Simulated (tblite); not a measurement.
# C11H17P (iso-Butyl(methyl)(phenyl)phosphan): the cost of one run

The runs use tblite 0.8.0 and PySCF 2.14.0, with density-fitted response routines of our own; the level of theory stands in each step. All values are computed, except where a source is named. Atoms count from 0, in the outputs and in this text.

### Step 1. The starting structure

29 atoms, charge 0, multiplicity 1; geometry from: force field or distance geometry start.

Bonds of the start (Å): C0–C1 1.52, C1–C2 1.53, C1–C3 1.54, C3–P4 1.86, P4–C5 1.84, P4–C6 1.82, C6–C7 1.40, C7–C8 1.39, C8–C9 1.39, C9–C10 1.39, C10–C11 1.40, C11–C6 1.41, C0–H12 1.10, C0–H13 1.10, C0–H14 1.10, C1–H15 1.11, C2–H16 1.10, C2–H17 1.10, C2–H18 1.08, C3–H19 1.09, C3–H20 1.09, C5–H21 1.10, C5–H22 1.07, C5–H23 1.10, C7–H24 1.09, C8–H25 1.08, C9–H26 1.09, C10–H27 1.09, C11–H28 1.08.

### Step 2. Relaxing the molecule with GFN2-xTB

The job: settings as JSON, then the geometry in Å.

```
{"job": {"kind": "relax", "xc": "GFN2-xTB", "basis": "xTB"}, "charge": 0, "multiplicity": 1}
C     -2.643300     1.539200     0.687300
C     -1.907100     0.216900     0.546100
C     -2.836800    -0.942000     0.923600
C     -1.339500     0.084800    -0.879200
P     -0.110000    -1.295200    -1.064900
C      0.400300    -0.993200    -2.810400
C      1.325900    -0.679300    -0.139100
C      1.914200     0.578600    -0.343200
C      3.012500     0.986900     0.410300
C      3.535000     0.154000     1.392800
C      2.969000    -1.098000     1.610200
C      1.869200    -1.514400     0.856800
H     -3.497400     1.597700    -0.002200
H     -3.042300     1.667000     1.699400
H     -1.988100     2.395200     0.486900
H     -1.084800     0.226600     1.296800
H     -3.679800    -1.002800     0.217600
H     -3.265700    -0.797700     1.922100
H     -2.325700    -1.897500     0.929800
H     -0.867200     1.023100    -1.167800
H     -2.164900    -0.092000    -1.570100
H      0.659300     0.056100    -2.997300
H     -0.400600    -1.257600    -3.476100
H      1.267100    -1.615100    -3.062400
H      1.518500     1.255700    -1.098500
H      3.437900     1.966800     0.238300
H      4.395300     0.483000     1.977100
H      3.381600    -1.751100     2.378700
H      1.447700    -2.492700     1.047700
```

Started as:

```
$ OMP_NUM_THREADS=1 python probes_run.py task.json out
```

This one command runs all jobs of the session in turn.

**Question.** How long does this first job take on 1 thread of Arm Neoverse V1, shared host, and how much memory does it need?

About 1.3 s, with a peak of 0.18 GiB.
